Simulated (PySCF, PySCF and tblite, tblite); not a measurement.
# C5H8O2Se: a path driven as rotation about a bond, and NMR exchange, part 2 of 2

PySCF and tblite. Atoms count from 0. Earlier steps stand in the parts before.

## Step 7: Shieldings, saddle of leg 1: PBE0/pcSseg-1 in chloroform

Job settings and geometry (Å):

```
{"job": {"kind": "nmr", "xc": "PBE0", "basis": "pcSseg-1", "solvent": "chloroform", "pop": false}, "charge": 0, "multiplicity": 1}
O      1.880107    -0.997708     0.800995
C      2.068549    -0.072188     0.068688
O      2.790858    -0.194728    -1.089210
C      1.555696     1.313563     0.309716
Se    -0.136968     1.455930    -0.721205
C     -1.207564     0.279888     0.388052
C     -1.223659    -1.195303     0.137063
C     -2.421456    -0.369052    -0.201312
H      2.231514    -0.345825    -1.856528
H      2.225630     2.072432    -0.091481
H      1.322228     1.490957     1.358497
H     -1.255740     0.637027     1.409716
H     -0.633858    -1.588420    -0.677352
H     -1.256513    -1.847963     0.995475
H     -3.304225    -0.444085     0.415504
H     -2.634598    -0.194525    -1.246618
```

The log of the run:

```text
coarse grid: 63368 points
cycle   1  E = -2746.1779046762  dE =  2.926e-01  |g| = 1.156e+00  |ddm| = 3.752e+00
cycle   2  E = -2745.8585476825  dE =  3.194e-01  |g| = 1.677e+00  |ddm| = 1.630e+00
cycle   3  E = -2746.3364219052  dE = -4.779e-01  |g| = 3.356e-01  |ddm| = 1.230e+00
cycle   4  E = -2746.3541094630  dE = -1.769e-02  |g| = 1.234e-01  |ddm| = 2.488e-01
cycle   5  E = -2746.3566082284  dE = -2.499e-03  |g| = 2.153e-02  |ddm| = 8.627e-02
cycle   6  E = -2746.3566780050  dE = -6.978e-05  |g| = 6.667e-03  |ddm| = 1.699e-02
cycle   7  E = -2746.3566867520  dE = -8.747e-06  |g| = 1.569e-03  |ddm| = 6.835e-03
final grid: 134512 points
cycle   8  E = -2746.3566587803  dE =  6.153e-07  |g| = 2.393e-03  |ddm| = 4.040e-03
cycle   9  E = -2746.3566568280  dE =  1.952e-06  |g| = 3.933e-03  |ddm| = 4.934e-03
cycle  10  E = -2746.3566600782  dE = -3.250e-06  |g| = 4.493e-04  |ddm| = 2.809e-03
cycle  11  E = -2746.3566601191  dE = -4.090e-08  |g| = 5.324e-05  |ddm| = 3.553e-04
cycle  12  E = -2746.3566601195  dE = -4.316e-10  |g| = 1.415e-05  |ddm| = 4.997e-05
converged SCF energy = -2746.3566601195

GIAO shielding tensors (ppm)
atom      isotropic    diamagn.    paramagn.     s11        s22        s33       span
  0 O     -179.813     404.915    -584.727   -512.871   -298.457    271.890    784.761
  1 C        4.870     250.416    -245.547   -103.984     45.184     73.410    177.394
  2 O      182.630     394.687    -212.056     92.812    180.963    274.117    181.305
  3 C      146.440     251.424    -104.984    134.781    149.824    154.716     19.936
  4 Se    1409.815    2999.487   -1589.672   1096.990   1334.086   1798.370    701.380
  5 C      165.737     249.680     -83.943    123.950    153.998    219.263     95.313
  6 C      174.575     250.159     -75.584    131.921    176.096    215.709     83.788
  7 C      184.533     256.112     -71.579    152.452    181.387    219.760     67.309
  8 H       26.281      32.921      -6.640     17.819     25.878     35.147     17.328
  9 H       28.337      29.710      -1.373     23.721     25.717     35.573     11.853
 10 H       28.271      30.808      -2.536     23.777     26.346     34.691     10.914
 11 H       29.519      31.662      -2.143     21.600     27.207     39.750     18.151
 12 H       31.189      32.062      -0.873     26.154     29.024     38.388     12.234
 13 H       30.551      30.860      -0.309     25.134     25.739     40.780     15.646
 14 H       30.804      30.183       0.620     24.624     25.908     41.879     17.256
 15 H       31.198      31.763      -0.565     24.401     29.305     39.888     15.487
```

Wall time 39 s (1 thread of Arm Neoverse V1, shared host); peak memory 1 GiB.

Key values: HOMO -6.58 eV, LUMO -0.94 eV; dipole 2.62 D.

The fields below are evaluated on a grid from the run's orbitals.

Frontier orbitals at PBE0/pcSseg-1, with the share of their density that lies nearest to each atom:

```
orbital  energy (eV)                     lies on
   HOMO        -6.58                    Se4 72 %
   LUMO        -0.94  C1 30 %; Se4 25 %; O0 20 %
```

ELF in a plane through or near 4 of the atoms.

Ten even steps from '0' (0.00) to '9' (1.00):
```
0000000000000000000000000000
0000000000000000000000000000
0000000000000000000000000000
0000000000000000000000000000
0000000100100100000000000000
0000015643421101331000000000
0000038986652214762013410000
0000038981174246575369980000
0000002561264262857699993000
0000000169851165266499993000
0000012344530026768778850000
0000146786440026528853100000
0000268776320079966641000000
0000268984000099984320000000
0000157873000099982000000000
0000024541000069950000000000
0000000110000002100000000000
0000000000000000000000000000
0000000000000000000000000000
0000000000000000000000000000
```
The map spans 11.9 Å across and 8.5 Å up, centred on the molecule. Atoms in the plane (x, y in Å): C3 (-1.8, 1.0), C5 (1.1, 0.7), H12 (1.0, -1.6), H14 (3.3, 0.4).

log10 of the density (e/Å³) in the same plane.

Values, 10 rows by 14 columns:
```
-4.0 -4.0 -4.0 -4.0 -4.0 -4.0 -4.0 -4.0 -4.0 -4.0 -4.0 -4.0 -4.0 -4.0
-4.0 -4.0 -4.0 -3.5 -3.0 -2.8 -2.8 -2.9 -3.2 -3.6 -4.0 -4.0 -4.0 -4.0
-4.0 -4.0 -3.3 -2.2 -1.6 -1.4 -1.6 -1.7 -1.7 -2.2 -2.8 -3.4 -4.0 -4.0
-4.0 -4.0 -2.7 -1.1 -0.2  0.0 -0.7 -0.8 -0.4 -1.0 -1.5 -1.9 -3.0 -4.0
-4.0 -4.0 -2.7 -1.2  0.0  0.6 -0.5 -0.2  1.5 -0.1 -0.1 -0.6 -2.1 -3.8
-4.0 -4.0 -2.1 -0.9  0.0  0.0 -1.1 -0.7  0.1  0.2 -0.1 -1.0 -2.3 -3.9
-4.0 -3.8 -1.6  0.0  0.5 -0.5 -1.4 -0.7  0.2 -0.2 -1.1 -2.0 -3.2 -4.0
-4.0 -4.0 -2.0 -0.8 -0.5 -1.4 -2.2 -1.1 -0.5 -1.3 -2.1 -3.0 -4.0 -4.0
-4.0 -4.0 -3.5 -2.3 -2.1 -2.8 -3.4 -2.5 -2.2 -2.6 -3.3 -4.0 -4.0 -4.0
-4.0 -4.0 -4.0 -4.0 -4.0 -4.0 -4.0 -4.0 -3.8 -4.0 -4.0 -4.0 -4.0 -4.0
```
The map spans 11.9 Å across and 8.5 Å up, centred on the molecule. Atoms in the plane (x, y in Å): C3 (-1.8, 1.0), C5 (1.1, 0.7), H12 (1.0, -1.6), H14 (3.3, 0.4).

On the surface of density 0.002 e/bohr³ the electrostatic potential runs from -1.80 V near O0 to 2.51 V near H8.

## Step 8: Shieldings, end: PBE0/pcSseg-1 in chloroform

Job settings and geometry (Å):

```
{"job": {"kind": "nmr", "xc": "PBE0", "basis": "pcSseg-1", "solvent": "chloroform", "pop": false}, "charge": 0, "multiplicity": 1}
O      2.264306    -0.871398     1.283519
C      2.025919    -0.169708     0.345134
O      2.148715    -0.608872    -0.913557
C      1.562057     1.264372     0.482644
Se    -0.148382     1.548554    -0.475142
C     -1.209885     0.316741     0.578785
C     -1.132915    -1.154656     0.318092
C     -2.361155    -0.392680    -0.062182
H      1.882944     0.064062    -1.560201
H      2.282326     1.948936     0.027699
H      1.425254     1.519583     1.533792
H     -1.315701     0.663314     1.599972
H     -0.492319    -1.511222    -0.474825
H     -1.166467    -1.814724     1.171472
H     -3.261935    -0.522062     0.518722
H     -2.542209    -0.222329    -1.114092
```

The log of the run:

```text
coarse grid: 63368 points
cycle   1  E = -2746.1998241690  dE =  3.057e-01  |g| = 1.139e+00  |ddm| = 3.762e+00
cycle   2  E = -2745.8892169064  dE =  3.106e-01  |g| = 1.650e+00  |ddm| = 1.685e+00
cycle   3  E = -2746.3522371484  dE = -4.630e-01  |g| = 3.313e-01  |ddm| = 1.294e+00
cycle   4  E = -2746.3690047263  dE = -1.677e-02  |g| = 1.284e-01  |ddm| = 2.488e-01
cycle   5  E = -2746.3716964670  dE = -2.692e-03  |g| = 2.574e-02  |ddm| = 9.010e-02
cycle   6  E = -2746.3717979300  dE = -1.015e-04  |g| = 7.834e-03  |ddm| = 1.966e-02
cycle   7  E = -2746.3718107672  dE = -1.284e-05  |g| = 1.595e-03  |ddm| = 8.136e-03
cycle   8  E = -2746.3718114338  dE = -6.665e-07  |g| = 3.580e-04  |ddm| = 1.937e-03
final grid: 134512 points
cycle   9  E = -2746.3717967262  dE = -2.143e-08  |g| = 5.142e-04  |ddm| = 1.688e-03
cycle  10  E = -2746.3717966418  dE =  8.431e-08  |g| = 8.579e-04  |ddm| = 8.862e-04
cycle  11  E = -2746.3717967782  dE = -1.363e-07  |g| = 1.031e-04  |ddm| = 5.468e-04
cycle  12  E = -2746.3717967803  dE = -2.148e-09  |g| = 1.094e-05  |ddm| = 7.618e-05
cycle  13  E = -2746.3717967803  dE = -2.774e-11  |g| = 3.741e-06  |ddm| = 1.246e-05
converged SCF energy = -2746.3717967803

GIAO shielding tensors (ppm)
atom      isotropic    diamagn.    paramagn.     s11        s22        s33       span
  0 O     -110.165     401.056    -511.221   -431.386   -191.116    292.008    723.394
  1 C       10.314     247.806    -237.493    -86.949     36.357     81.532    168.481
  2 O      122.177     395.142    -272.966    -60.634    180.829    246.335    306.969
  3 C      146.892     252.943    -106.050    132.422    146.760    161.495     29.073
  4 Se    1433.496    2999.948   -1566.452   1102.840   1363.225   1834.424    731.584
  5 C      167.023     250.998     -83.976    127.249    156.060    217.758     90.509
  6 C      176.226     250.477     -74.251    136.124    177.406    215.149     79.025
  7 C      182.164     255.609     -73.445    150.623    179.492    216.376     65.753
  8 H       23.417      32.761      -9.344     17.669     25.465     27.117      9.448
  9 H       28.372      29.114      -0.741     23.901     25.553     35.662     11.762
 10 H       28.087      30.755      -2.668     22.615     26.712     34.933     12.318
 11 H       29.367      31.756      -2.389     21.343     27.058     39.700     18.357
 12 H       30.835      31.898      -1.062     25.133     29.024     38.348     13.216
 13 H       30.652      30.885      -0.232     25.040     25.865     41.053     16.013
 14 H       30.737      30.105       0.631     24.500     25.847     41.863     17.363
 15 H       31.066      31.735      -0.669     24.292     29.262     39.645     15.353
```

Wall time 31 s (1 thread of Arm Neoverse V1, shared host); peak memory 1 GiB.

In short: HOMO -6.64 eV, LUMO -0.52 eV; dipole 3.45 D.

## Step 9: Kinetics and line shapes

Job settings and geometry (Å):

```
{"job": {"smiles": "O=C(O)C[Se]C1CC1", "charge": 0, "mult": 1, "motion": "rotation", "what": "ester", "atoms": [1, 2], "drives": [{"terms": [["t", [0, 1, 2, 8], 0.5], ["t", [3, 1, 2, 8], 0.5]], "by": 180, "n": 12}], "study": "path", "level": {"kind": "nmr", "xc": "PBE0", "basis": "pcSseg-1", "solvent": "chloroform"}, "fields": [270, 400, 500], "first": 0, "seed": 997, "kind": "path"}, "charge": 0, "multiplicity": 1}
O      1.865609    -0.911263     0.958933
C      2.002239     0.022805     0.214592
O      2.586554    -0.083037    -0.985631
C      1.504287     1.407023     0.466071
Se    -0.246790     1.557145    -0.445525
C     -1.200490     0.246224     0.622058
C     -1.246894    -1.184369     0.186093
C     -2.472102    -0.334526     0.086308
H      2.851025    -1.000419    -1.156167
H      2.147959     2.155043     0.007457
H      1.353615     1.593395     1.528429
H     -1.135789     0.468367     1.680369
H     -0.748030    -1.454948    -0.732716
H     -1.190681    -1.944697     0.949737
H     -3.284491    -0.499149     0.778160
H     -2.793620    -0.028649    -0.899479
```

The log of the run:

```text
stationary points (kcal/mol above the start)
  n  kind          group   xTB      DFT    lowest mode
  0  minimum      C1       0.00     0.00      22.2
  1  saddle       C1      12.46    10.86    -603.6
  2  minimum      C1       4.70     1.22      39.4

GFN2-xTB energies: T/K, barrier G, reaction G (kcal/mol), k forward, k back (1/s)
 150.00    11.39     4.55   7.86e-05        336
 200.00    11.41     4.58       1.43   1.46e+05
 250.00    11.42     4.61        536   5.76e+06
 298.15    11.45     4.63   2.52e+04   6.29e+07
 350.00    11.48     4.65   4.97e+05   3.99e+08
 400.00    11.51     4.67   4.27e+06   1.52e+09
 500.00    11.60     4.69   8.85e+07   9.92e+09

PBE0/pcSseg-1 + D3(BJ), IEF-PCM chloroform energies: T/K, barrier G, reaction G (kcal/mol), k forward, k back (1/s)
 150.00     9.79     1.07     0.0171      0.627
 200.00     9.80     1.11       80.9   1.31e+03
 250.00     9.82     1.13   1.35e+04   1.33e+05
 298.15     9.84     1.16   3.78e+05   2.66e+06
 350.00     9.87     1.18   4.98e+06    2.7e+07
 400.00     9.91     1.19   3.21e+07   1.44e+08
 500.00    10.00     1.21   4.45e+08   1.51e+09
```

Barriers by level (kcal/mol; entropies in cal/(mol K)). Zero-point and thermal terms come from xTB in every row. ΔG‡ leaves symmetry out; the rate counts one path; effective ΔG‡, where given, is the barrier that would give that rate by Eyring's equation alone:

```
                                     level    ΔE‡  with zero-point    ΔH‡   ΔS‡  ΔG‡ (298 K)  ΔE of reaction  k at 298 K (1/s)  effective ΔG‡
                                  GFN2-xTB  12.46            11.37  11.27  -0.6        11.45            4.70           2.5e+04          11.45
PBE0/pcSseg-1 + D3(BJ), IEF-PCM chloroform  10.86             9.76   9.67  -0.6         9.84            1.22           3.8e+05           9.84
```

Sites that the driver pairs across this motion, and where their lines would merge (no couplings; faster rotations or exchange between molecules can average them sooner):

```
nucleus        sites: shielding (ppm)  proton frequency (MHz)  spread (Hz)  coalescence (K)  lines at 298 K
   ⁷⁷Se    Se4: 1404; Se4 (end): 1433                     500         2850        not given               –
    ¹⁷O   O0: -93.3; O0 (end): -110.2                     500         1147        not given               –
     ¹H    H8: 25.13; H8 (end): 23.42                     500          859        not given               –
    ¹³C    C3: 152.2; C3 (end): 146.9                     500          664        not given               –
    ¹⁷O    O2: 127.5; O2 (end): 122.2                     500          363        not given               –
    ¹³C    C6: 174.0; C6 (end): 176.2                     500          279        not given               –
    ¹³C    C7: 184.3; C7 (end): 182.2                     500          273        not given               –
     ¹H  H12: 31.19; H12 (end): 30.84                     500          177        not given               –
```

A dash: the driver gave no coalescence for this row (it judged the minor form too scarce).

Rows that set an atom against itself at the end compare its shielding in the two forms.

Lines of quadrupolar nuclei are broad, so their coalescence could hardly be seen.

## Step 10: Summary of results

The summary covers parts 1 to 2.

```
                                            quantity                              value
barrier (PBE0/pcSseg-1 + D3(BJ), IEF-PCM chloroform)  ΔE‡ 10.9, ΔG‡(298 K) 9.8 kcal/mol
                                  barrier (GFN2-xTB)                  ΔE‡ 12.5 kcal/mol
                                       rate at 298 K                        3.8e+05 s⁻¹
                                     end of the path        1.2 kcal/mol from the start
```

The barrier is 10.9 kcal/mol at the DFT level (xTB: 12.5); with thermal terms and the count of paths the DFT value gives a rate of 3.8e+05 s⁻¹ at 298 K. An error of 1.4 kcal/mol changes that rate tenfold.
